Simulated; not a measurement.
# SO4: one candidate structure, part 3 of 4

Aim: relax SO4 from this start, ThBr4 type (I4_1/amd, No. 141), and see where it ends.

DFT PBE, scalar-relativistic, plane waves, PAW. Earlier steps stand in the parts before.

**4. Relaxing cell and atoms**

Input file input.yaml:

```yaml
crystal:
  lattice:
    - [-3.8621790193, 3.8621790193, 3.2569331777]
    - [3.8621790193, -3.8621790193, 3.2569331777]
    - [3.8621790193, 3.8621790193, -3.2569331777]
  atoms:
    - { symbol: S, position: [0.0, 0.0, 0.0] }
    - { symbol: S, position: [0.75, 0.25, 0.5] }
    - { symbol: O, position: [0.0330576008, 0.8731616843, 0.1598959164], spin: 0.4 }
    - { symbol: O, position: [0.6231616843, 0.9632657679, 0.3401040836], spin: 0.4 }
    - { symbol: O, position: [0.7132657679, 0.8731616843, 0.8401040836], spin: 0.4 }
    - { symbol: O, position: [0.6231616843, 0.2830576008, 0.6598959164], spin: 0.4 }
    - { symbol: O, position: [0.7169423992, 0.3768383157, 0.3401040836], spin: 0.4 }
    - { symbol: O, position: [0.1268383157, 0.9669423992, 0.8401040836], spin: 0.4 }
    - { symbol: O, position: [0.0367342321, 0.3768383157, 0.6598959164], spin: 0.4 }
    - { symbol: O, position: [0.1268383157, 0.2867342321, 0.1598959164], spin: 0.4 }
basis:
  ecutwfc: 420
kpoints:
  mp_grid: { grid: [8, 8, 8] }
hamiltonian:
  xc: pbe
scf:
  occupations: { method: gaussian, width: 0.1 }
output:
  forces: true
  stress: true
  eigenvalues: true
  populations: true
magnetization:
  spin_polarized: true
relax:
  adjacent_minimum: "off"
  f_tol: 0.01
  max_steps: 80
  cell: { stress_tol: 0.05 }
```

Started as:

```console
dft run input.yaml --threads 1 --pin off --max-ram 2560MiB --backend cpu --events-out ev --progress --plain --runs-dir out
```

The log of the run:

```text
Warning: RAYON_NUM_THREADS=1 ignored (pool sized by the plan → 1); use --threads N
Engine: dft, x86_64-unknown-linux-gnu
Pseudopotentials: kind: paw
Pseudopotential: S, paw, valence charge 6, recommended cutoff 420 eV (normal), S.paw
Pseudopotential: O, paw, valence charge 6, recommended cutoff 420 eV (normal), O.paw
Functional definition: PBE
  parameter kappa = 0.804
  parameter beta = 0.06672455060314922
  exchange = pbe_x(kappa = kappa, mu = beta*pi^2/3)
  correlation = pbe_c(beta = beta)
Crystal: 10 atoms, lattice volume = 194.327 Å³
Basis set: ecut = 420 eV, 3775 PW (Γ), exchange–correlation on 90×90×90 points (8 copies of the dense FFT grid, shifted against one another)
Bands: 42, of which v1, the nominal top of the filled ones, is band 30 counted from 1 (29 counted from 0)
Symmetry: 16 space group operations
Space group: I41/amd (ITA 141), of the structure as read, at distance tolerance 5.8e-5 Å
Magnetic group: BNS 141.551 (UNI 1211), of the structure as read, at distance tolerance 5.8e-5 Å
k-points: 59 of 512
Non-local potential: S, projectors of the file, l = 0: 2, l = 1: 2, l = 2: 2
Non-local potential: O, projectors of the file, l = 0: 2, l = 1: 2, l = 2: 1
PAW form: soft (Blöchl's): semilocal exchange-correlation on the pseudo side does not see the compensation charge
PAW one-centre angular grid: S, 110 points (default); XC on 64 Gauss nodes
PAW one-centre angular grid: O, 110 points (default); XC on 64 Gauss nodes
Initial density: superposition of atomic densities (chi_scale 0.1, normalization cell, long waves kept (reshape's long-wave potential 0.06 eV rms))
Starting moments: Σ|m| = 3.2 μB on 8 of 10 sites
Initial wavefunctions: pseudopotential atomic-orbital guess
Functional: x = pbe(κ = 0.804, μ = 0.2195149727645171), c = pbe(β = 0.06672455060314922)
SCF iter   1: F=—  HF=-6331.240703 eV  |F-HF|=—  |Δ(HF+E_count)|=         —  Δρ=4.82e-2 (↑4.82e-2 ↓3.55e-2)  dr2=9.20e0  dr2_m=5.79e-1  M=4.000 μB ∫|m|=4.142 μB  β_m=1.00  ethr=3.10e-3  ⟨swp⟩=6.0  Hψ=23965  notcnv=0
preconditioner: auto → none  [metal: Δε(μ)=0.002 eV  Ē_g=16.211 eV  σ=0.100 eV  W_gap=0.01  n_scr=34 (ndim 8)  ℏωp=20.6 eV  f_vac=0.299  D(μ)=19.24/eV (n_scr^D=272)  sad-step TF]
SCF iter   2: F=—  HF=-6329.624823 eV  |F-HF|=—  |Δ(HF+E_count)|=    1.62e0  Δρ=2.38e-2 (↑2.38e-2 ↓2.17e-2)  dr2=2.76e0  dr2_m=3.24e-2  M=4.000 μB ∫|m|=4.265 μB  β_m=1.00  ethr=3.10e-3  ⟨swp⟩=2.4  Hψ=10080  notcnv=0  defer=231
SCF iter   3: F=—  HF=-6329.096809 eV  |F-HF|=—  |Δ(HF+E_count)|=   5.28e-1  Δρ=9.13e-3 (↑9.06e-3 ↓9.13e-3)  dr2=2.09e-1  dr2_m=1.90e-3  M=4.000 μB ∫|m|=4.319 μB  β_m=1.00  ethr=3.10e-3  ⟨swp⟩=2.9  Hψ=9003  notcnv=0  defer=231
SCF iter   4: F=—  HF=-6329.131102 eV  |F-HF|=—  |Δ(HF+E_count)|=   3.43e-2  Δρ=1.47e-3 (↑1.47e-3 ↓1.36e-3)  dr2=7.40e-3  dr2_m=2.17e-4  M=4.000 μB ∫|m|=4.340 μB  β_m=1.00  ethr=3.48e-4  ⟨swp⟩=2.6  Hψ=8116  notcnv=0  defer=198
SCF iter   5: F=—  HF=-6329.159368 eV  |F-HF|=—  |Δ(HF+E_count)|=   2.83e-2  Δρ=5.72e-4 (↑5.72e-4 ↓4.68e-4)  dr2=6.36e-4  dr2_m=7.58e-5  M=4.000 μB ∫|m|=4.350 μB  β_m=0.30  ethr=1.23e-5  ⟨swp⟩=2.5  Hψ=9221  notcnv=0  defer=196
Mixer restart at iter 5: flushing history
spin-set hold released at iteration 5 (site moments contracting): the magnetisation degrees of freedom join the quasi-Newton model from the next iteration; the mixer history was flushed
SCF iter   6: F=—  HF=-6329.174345 eV  |F-HF|=—  |Δ(HF+E_count)|=   1.50e-2  Δρ=4.28e-4 (↑4.28e-4 ↓4.01e-4)  dr2=2.62e-4  dr2_m=1.32e-4  M=4.000 μB ∫|m|=4.354 μB  β_m=0.65  ethr=1.06e-6  ⟨swp⟩=2.9  Hψ=9479  notcnv=0  defer=196
SCF iter   7: F=—  HF=-6329.189989 eV  |F-HF|=—  |Δ(HF+E_count)|=   1.56e-2  Δρ=3.53e-4 (↑1.29e-4 ↓3.53e-4)  dr2=4.66e-5  dr2_m=9.55e-5  M=4.000 μB ∫|m|=4.367 μB  β_m=0.82  ethr=4.37e-7  ⟨swp⟩=2.0  Hψ=8524  notcnv=0  defer=196
SCF iter   8: F=—  HF=-6329.190059 eV  |F-HF|=—  |Δ(HF+E_count)|=   6.98e-5  Δρ=1.24e-4 (↑1.06e-4 ↓1.24e-4)  dr2=9.75e-5  dr2_m=8.11e-6  M=4.000 μB ∫|m|=4.369 μB  β_m=0.67  ethr=7.76e-8  ⟨swp⟩=2.0  Hψ=8365  notcnv=0  defer=196
SCF iter   9: F=—  HF=-6329.190035 eV  |F-HF|=—  |Δ(HF+E_count)|=   2.40e-5  Δρ=6.04e-5 (↑3.18e-5 ↓6.04e-5)  dr2=5.11e-6  dr2_m=2.54e-6  M=4.000 μB ∫|m|=4.369 μB  β_m=0.62  ethr=7.76e-8  ⟨swp⟩=2.0  Hψ=8280  notcnv=0  defer=196
SCF iter  10: F=—  HF=-6329.190036 eV  |F-HF|=—  |Δ(HF+E_count)|=   8.64e-7  Δρ=2.04e-5 (↑1.01e-5 ↓2.04e-5)  dr2=1.15e-7  dr2_m=3.90e-7  M=4.000 μB ∫|m|=4.369 μB  β_m=0.67  ethr=8.52e-9  ⟨swp⟩=2.0  Hψ=7786  notcnv=0  defer=196
SCF iter  11: F=—  HF=-6329.190036 eV  |F-HF|=—  |Δ(HF+E_count)|=   3.53e-7  Δρ=6.38e-6 (↑5.31e-6 ↓6.38e-6)  dr2=9.87e-9  dr2_m=5.43e-8  M=4.000 μB ∫|m|=4.369 μB  β_m=0.83  ethr=1.67e-10  ⟨swp⟩=11.2  Hψ=20273  notcnv=0
iter 12 did not close the SCF: its close was put off until two iterations running show no level that it waits for move by more than its bar (scf_convergence_deferred on its scf_iter line)
SCF iter  12: F=-6329.190036 eV  HF=-6329.190036 eV  |F-HF|=6.55e-10  |Δ(HF+E_count)|=   4.83e-8  Δρ=1.15e-6 (↑7.81e-7 ↓1.15e-6)  dr2=3.56e-10  dr2_m=1.50e-9  M=4.000 μB ∫|m|=4.369 μB  β_m=0.89  ethr=1.65e-11  ⟨swp⟩=3.3  Hψ=13328  notcnv=0
SCF iter  13: F=-6329.190036 eV  HF=-6329.190036 eV  |F-HF|=2.00e-11  |Δ(HF+E_count)|=   1.01e-9  Δρ=1.67e-7 (↑1.37e-7 ↓1.67e-7)  dr2=4.49e-11  dr2_m=2.57e-11  M=4.000 μB ∫|m|=4.369 μB  ethr=1.00e-12  ⟨swp⟩=1.0  Hψ=13956  notcnv=0
SCF 1 converged in 13 iterations: F = -6329.190036 eV  dr2 = 4.49e-11
relax step   1: F+E_penalty+E_count = -6329.19003644 eV  Δ(F+E_penalty+E_count) = +0.000e0 eV  max|allowed force component| = 2.761e-2 eV/Å  Δτ_max = 0.0000 Å  P = +0.303 GPa  Ω = 194.327 Å³  (13 SCF iters, dr2 threshold 1.00e-7 eV, accepted)
[... from here on, the SCF cycles and remarks between the steps are left out ...]
relax step   2: F+E_penalty+E_count = -6329.18004844 eV  Δ(F+E_penalty+E_count) = +9.988e-3 eV  max|allowed force component| = 2.226e-2 eV/Å  Δτ_max = 0.0142 Å  P = +0.082 GPa  Ω = 199.284 Å³  energy of the carried Pulay correction = -1.553e-2 eV  (7 SCF iters, dr2 threshold 2.90e-7 eV, accepted)
relax step   3: F+E_penalty+E_count = -6329.17756727 eV  Δ(F+E_penalty+E_count) = +2.481e-3 eV  max|allowed force component| = 1.767e-2 eV/Å  Δτ_max = 0.0060 Å  P = +0.018 GPa  Ω = 200.322 Å³  energy of the carried Pulay correction = -1.873e-2 eV  (6 SCF iters, dr2 threshold 3.10e-8 eV, accepted)
relax step   4: F+E_penalty+E_count = -6329.17979836 eV  Δ(F+E_penalty+E_count) = -2.231e-3 eV  max|allowed force component| = 3.001e-2 eV/Å  Δτ_max = 0.0049 Å  P = -0.120 GPa  Ω = 199.595 Å³  energy of the carried Pulay correction = -1.649e-2 eV  (7 SCF iters, dr2 threshold 1.95e-8 eV, rejected (line search))
relax step   5: F+E_penalty+E_count = -6329.17837397 eV  Δ(F+E_penalty+E_count) = -8.067e-4 eV  max|allowed force component| = 5.400e-3 eV/Å  Δτ_max = 0.0026 Å  P = -0.008 GPa  Ω = 200.129 Å³  energy of the carried Pulay correction = -1.813e-2 eV  (8 SCF iters, accepted)
relax step   6: F+E_penalty+E_count = -6329.18022778 eV  Δ(F+E_penalty+E_count) = -1.854e-3 eV  max|allowed force component| = 2.237e-3 eV/Å  Δτ_max = 0.0063 Å  P = +0.007 GPa  Ω = 199.612 Å³  energy of the carried Pulay correction = -1.654e-2 eV  (8 SCF iters, accepted)
relax step   7: F+E_penalty+E_count = -6329.20077319 eV  Δ(F+E_penalty+E_count) = -2.055e-2 eV  max|allowed force component| = 3.381e-3 eV/Å  Δτ_max = 0.0000 Å  P = +0.183 GPa  Ω = 199.612 Å³  stress off target by 2.36e-1 GPa  SCF on the basis re-selected at this cell (its energy is not comparable with the rows above)  (7 SCF iters)
relax step   8: F+E_penalty+E_count = -6329.19354304 eV  Δ(F+E_penalty+E_count) = +7.230e-3 eV  max|allowed force component| = 9.514e-3 eV/Å  Δτ_max = 0.0130 Å  P = +0.056 GPa  Ω = 203.188 Å³  energy of the carried Pulay correction = -1.132e-2 eV  (6 SCF iters, dr2 threshold 1.40e-7 eV, accepted)
relax step   9: F+E_penalty+E_count = -6329.18101566 eV  Δ(F+E_penalty+E_count) = +1.253e-2 eV  max|allowed force component| = 7.787e-3 eV/Å  Δτ_max = 0.0099 Å  P = +0.028 GPa  Ω = 207.009 Å³  energy of the carried Pulay correction = -2.492e-2 eV  (7 SCF iters, dr2 threshold 8.59e-9 eV, accepted)
relax step  10: F+E_penalty+E_count = -6329.18005838 eV  Δ(F+E_penalty+E_count) = +9.573e-4 eV  max|allowed force component| = 5.641e-3 eV/Å  Δτ_max = 0.0025 Å  P = -0.022 GPa  Ω = 207.258 Å³  energy of the carried Pulay correction = -2.592e-2 eV  (8 SCF iters, accepted)
relax step  11: F+E_penalty+E_count = -6329.20903968 eV  Δ(F+E_penalty+E_count) = -2.898e-2 eV  max|allowed force component| = 3.812e-3 eV/Å  Δτ_max = 0.0000 Å  P = +0.088 GPa  Ω = 207.258 Å³  stress off target by 1.29e-1 GPa  SCF on the basis re-selected at this cell (its energy is not comparable with the rows above)  (7 SCF iters)
relax step  12: F+E_penalty+E_count = -6329.19764252 eV  Δ(F+E_penalty+E_count) = +1.140e-2 eV  max|allowed force component| = 2.533e-2 eV/Å  Δτ_max = 0.0138 Å  P = -0.040 GPa  Ω = 211.725 Å³  energy of the carried Pulay correction = -1.421e-2 eV  (6 SCF iters, dr2 threshold 4.13e-8 eV, accepted)
relax step  13: F+E_penalty+E_count = -6329.18587451 eV  Δ(F+E_penalty+E_count) = +1.177e-2 eV  max|allowed force component| = 3.699e-3 eV/Å  Δτ_max = 0.0081 Å  P = +0.012 GPa  Ω = 215.037 Å³  energy of the carried Pulay correction = -2.659e-2 eV  (6 SCF iters, dr2 threshold 4.01e-8 eV, accepted)
relax step  14: F+E_penalty+E_count = -6329.18187706 eV  Δ(F+E_penalty+E_count) = +3.997e-3 eV  max|allowed force component| = 5.543e-3 eV/Å  Δτ_max = 0.0031 Å  P = +0.013 GPa  Ω = 216.030 Å³  energy of the carried Pulay correction = -3.066e-2 eV  (7 SCF iters, accepted)
relax step  15: F+E_penalty+E_count = -6329.21451822 eV  Δ(F+E_penalty+E_count) = -3.264e-2 eV  max|allowed force component| = 7.597e-3 eV/Å  Δτ_max = 0.0000 Å  P = +0.069 GPa  Ω = 216.030 Å³  stress off target by 9.42e-2 GPa  SCF on the basis re-selected at this cell (its energy is not comparable with the rows above)  (7 SCF iters)
relax step  16: F+E_penalty+E_count = -6329.20620967 eV  Δ(F+E_penalty+E_count) = +8.309e-3 eV  max|allowed force component| = 6.275e-4 eV/Å  Δτ_max = 0.0088 Å  P = +0.018 GPa  Ω = 219.202 Å³  energy of the carried Pulay correction = -9.478e-3 eV  (7 SCF iters, dr2 threshold 2.22e-8 eV, accepted)
relax step  17: F+E_penalty+E_count = -6329.21587284 eV  Δ(F+E_penalty+E_count) = -9.663e-3 eV  max|allowed force component| = 1.008e-3 eV/Å  Δτ_max = 0.0000 Å  P = +0.035 GPa  Ω = 219.202 Å³  stress off target by 6.42e-2 GPa  SCF on the basis re-selected at this cell (its energy is not comparable with the rows above)  (7 SCF iters)
relax step  18: F+E_penalty+E_count = -6329.20299259 eV  Δ(F+E_penalty+E_count) = +1.288e-2 eV  max|allowed force component| = 1.746e-3 eV/Å  Δτ_max = 0.0122 Å  P = -0.011 GPa  Ω = 223.763 Å³  energy of the carried Pulay correction = -1.379e-2 eV  (7 SCF iters, dr2 threshold 1.03e-8 eV, accepted)
relax step  19: F+E_penalty+E_count = -6329.21759332 eV  Δ(F+E_penalty+E_count) = -1.460e-2 eV  max|allowed force component| = 7.335e-4 eV/Å  Δτ_max = 0.0000 Å  P = +0.014 GPa  Ω = 223.763 Å³  stress off target by 4.01e-2 GPa  SCF on the basis re-selected at this cell (its energy is not comparable with the rows above)  (7 SCF iters)
basis re-selected at this cell: Δ(F+E_penalty+E_count) = -1.460e-2 eV, ΔP = +0.025 GPa vs the last step (what re-selecting the basis moved, of the pressure what is left beyond the Pulay correction that the steps carried, after the strain that the cell walked since its last selection, with what the two solves' SCF thresholds leave and, on support functions, any second-order correction that the steps lacked; it is no measure of the basis error at this ecutwfc). This SCF's stress stands 4.01e-2 GPa from its target on what of the cell is left free (relax.cell.stress_tol is 5.00e-2 GPa) and its largest allowed force component is 7.34e-4 eV/Å (relax.f_tol is 1.00e-2 eV/Å): within both
SCF converged after 7 iterations
Magnetization: 4.0000 μB (32.0000 up, 28.0000 down)
Absolute magnetization: 4.3727 μB (∫|ρ↑−ρ↓|, with the PAW one-centre terms)
Spin contamination: 0.0162 ħ² per cell (⟨S²⟩ above its minimum at these occupations)
Per-site moments (μB) at R_I (Å): [(-0.026692280858272438, 0.613110007358474), (-0.02669228085827244, 0.6131100073584738), (0.36578096456448295, 0.613110007358474), (0.3657809645644834, 0.6131100073584744), (0.36578096456448284, 0.6131100073584743), (0.3657809645644834, 0.6131100073584744), (0.365780964564483, 0.6131100073584738), (0.36578096456448334, 0.6131100073584742), (0.3657809645644829, 0.6131100073584743), (0.3657809645644833, 0.6131100073584743)]
Free energy (F): -6329.217593 eV
Harris-Foulkes:  -6329.217593 eV  (|F-HF|=2.60e-10)
Internal energy: -6329.124565 eV  (E = F + TS)
E sigma→0 (E₀):  -6329.171079 eV
Entropy (-TS):   -0.093028 eV (-9.303 meV/atom)
Fermi energy:    -2.835349 eV
--- Per-component energies (eV) ---
  E_band       = -642.943437
  E_kinetic    = 1620.759063
  E_local      = -5804.496737  (includes V_loc(G=0)·N_el)
  E_nonlocal   = 437.996360
  E_hartree    = 2157.554064
  E_xc         = -776.951923
  E_vxc        = -918.065097  (∫ρ·V_xc dr)
  E_paw        = -2463.238996  (= ΣΔE_a)
  E_vpaw       = -294.263895  (= ΣTr[D̂ρ^β])
  E_aug_tail   = 0.018815  (compensation charges beyond the density's cutoff)
  E_ewald      = -1500.765210
  E_smearing   = -0.093028  (= −TS)
  E_closure    = -0.000000  (closes the sum)
  Σ components = -6329.217593   (vs F -6329.217593, Δ=0.00e0)
--- Forces (eV/Å), atoms counted from 1 ---
  atom   1  S      0.00000000     0.00000000     0.00000000
  atom   2  S     -0.00000000    -0.00000000    -0.00000000
  atom   3  O     -0.00000000    -0.00073351    -0.00024655
  atom   4  O      0.00073351    -0.00000000    -0.00024655
  atom   5  O      0.00000000     0.00073351    -0.00024655
  atom   6  O     -0.00073351    -0.00000000    -0.00024655
  atom   7  O      0.00000000     0.00073351     0.00024655
  atom   8  O      0.00073351    -0.00000000     0.00024655
  atom   9  O     -0.00000000    -0.00073351     0.00024655
  atom  10  O     -0.00073351     0.00000000     0.00024655
  max |Σ_I F_I| component: 1.92e-18 eV/Å
--- Stress (GPa, compression-positive) ---
        0.040116       0.000000      -0.000000
        0.000000       0.040116       0.000000
       -0.000000       0.000000      -0.037412
  P = ⅓ Tr σ = 0.0143 GPa (0.143 kbar)
--- Band table (eV; the first three rows and the last of 118) ---
  k-point 0 ↑: bands = ["-26.1059", "-26.0620", "-22.0909", "-22.0909", "-22.0703", "-22.0703", "-21.8926", "-21.8589", "-11.1518", "-10.9691", "-8.6931", "-8.6804", "-8.6804", "-8.6047", "-8.6047", "-8.4565", "-6.4409", "-6.0859", "-5.8777", "-5.7262", "-5.7171", "-5.7171", "-5.5003", "-5.3035", "-5.3035", "-5.2231", "-4.0279", "-3.9076", "-3.8882", "-3.8882", "-3.7357", "-3.7357", "3.6658", "6.1725", "6.1725", "6.2419", "6.2455", "6.5158", "6.9441", "6.9441", "7.4473", "7.8384"]
[... 3 lines left out ...]
--- Relaxed structure (14 steps of the walk, 13 accepted, 5 SCFs on fresh bases) ---
  F+E_penalty+E_count = -6329.21759332 eV   max|allowed force component| = 7.335e-4 eV/Å   (the final SCF, on the basis selected at the relaxed cell)
  cell:  # Å, volume = 223.7634 Å³
    - [-4.14503034705072, 4.14503034705072, 3.2559198456752343]
    - [4.14503034705072, -4.14503034705072, 3.2559198456752343]
    - [4.14503034705072, 4.14503034705072, -3.2559198456752343]
  atoms:
    - { symbol: S, position: [-7.825139669741137e-22, -6.254155640256672e-20, -5.3337354830742294e-20] }
    - { symbol: S, position: [0.75, 0.2500000000000001, 0.5] }
    - { symbol: O, position: [0.02160916726627482, 0.8727610298490873, 0.14884813741718755] }
    - { symbol: O, position: [0.6227610298490871, 0.9739128924318996, 0.3511518625828124] }
    - { symbol: O, position: [0.7239128924318996, 0.8727610298490873, 0.8511518625828124] }
    - { symbol: O, position: [0.6227610298490871, 0.27160916726627476, 0.6488481374171876] }
    - { symbol: O, position: [0.7283908327337252, 0.37723897015091284, 0.3511518625828124] }
    - { symbol: O, position: [0.12723897015091284, 0.9783908327337252, 0.8511518625828123] }
    - { symbol: O, position: [0.026087107568100426, 0.37723897015091284, 0.6488481374171876] }
    - { symbol: O, position: [0.1272389701509129, 0.2760871075681005, 0.14884813741718764] }
--- Löwdin populations: 10 sites ---
  site symbol       q [e]    m [muB]
     0      S      3.4456    -0.0860
     1      S      3.4456    -0.0860
     2      O      6.4842     0.5284
     3      O      6.4842     0.5284
     4      O      6.4842     0.5284
     5      O      6.4842     0.5284
     6      O      6.4842     0.5284
     7      O      6.4842     0.5284
     8      O      6.4842     0.5284
     9      O      6.4842     0.5284
  spilling = 0.020580 (of n_electrons = 60.000000)
```

It took 9.5 min on 1 thread of Intel Xeon 6975P-C (Granite Rapids), shared host; peak memory 1.1 GiB.

Relaxation path:

| step | energy from step 1 (eV/cell) | largest force component (eV/Å) | pressure (GPa) | volume (Å³) |
| --- | --- | --- | --- | --- |
| 1 | 0.0000 | 0.0276 | 0.30 | 194.33 |
| 2 | 0.0100 | 0.0223 | 0.08 | 199.28 |
| 3 | 0.0125 | 0.0177 | 0.02 | 200.32 |
| 4 | 0.0102 | 0.0300 | -0.12 | 199.60 |
| 5 | 0.0117 | 0.0054 | -0.01 | 200.13 |
| 6 | 0.0098 | 0.0022 | 0.01 | 199.61 |
| 7 | -0.0107 | 0.0034 | 0.18 | 199.61 |
| 8 | -0.0035 | 0.0095 | 0.06 | 203.19 |
| 9 | 0.0090 | 0.0078 | 0.03 | 207.01 |
| 10 | 0.0100 | 0.0056 | -0.02 | 207.26 |
| 11 | -0.0190 | 0.0038 | 0.09 | 207.26 |
| 12 | -0.0076 | 0.0253 | -0.04 | 211.73 |
| 13 | 0.0042 | 0.0037 | 0.01 | 215.04 |
| 14 | 0.0082 | 0.0055 | 0.01 | 216.03 |
| 15 | -0.0245 | 0.0076 | 0.07 | 216.03 |
| 16 | -0.0162 | 0.0006 | 0.02 | 219.20 |
| 17 | -0.0258 | 0.0010 | 0.04 | 219.20 |
| 18 | -0.0130 | 0.0017 | -0.01 | 223.76 |
| 19 | -0.0276 | 0.0007 | 0.01 | 223.76 |

Step 1 is the start. Steps 7, 11, 15, 17, 19 each repeat the geometry before them on a plane-wave basis chosen anew, so the energy can jump there without any move. Step 4 was tried and not accepted. The walk judges its steps with a correction for the finite basis (Pulay term) that this column leaves out, so accepted steps can climb here and lower ones be refused.

Lengths and angles in the start's conventional setting:

|  | before | after | change |
| --- | --- | --- | --- |
| a (Å) | 7.724 | 8.290 | +7.3 % |
| b (Å) | 7.724 | 8.290 | +7.3 % |
| c (Å) | 6.514 | 6.512 | 0.0 % |
| volume (Å³/atom) | 19.43 | 22.38 | +15.1 % |
| shortest distance (Å) | 1.486 | 1.486 | 0.0 % |
| space group (0.01 Å) | I4_1/amd | I4_1/amd | same |

The end holds layers, chains or molecules that no bond joins, and this functional has no dispersion term, so the space between them comes out too large.

Forces and stress were held to the start's 16 operations: a distortion of lower symmetry was not tested.

Per atom:

```csv
atom,moment in the atom's sphere (μB),Löwdin electrons
S1,-0.03,3.45
S2,-0.03,3.45
O3,0.37,6.48
O4,0.37,6.48
O5,0.37,6.48
O6,0.37,6.48
O7,0.37,6.48
O8,0.37,6.48
O9,0.37,6.48
O10,0.37,6.48
```

The Löwdin counts miss 1.23 of the 60 electrons, which the atomic orbitals do not span, so they are no charges.

[end of part 3 of 4]
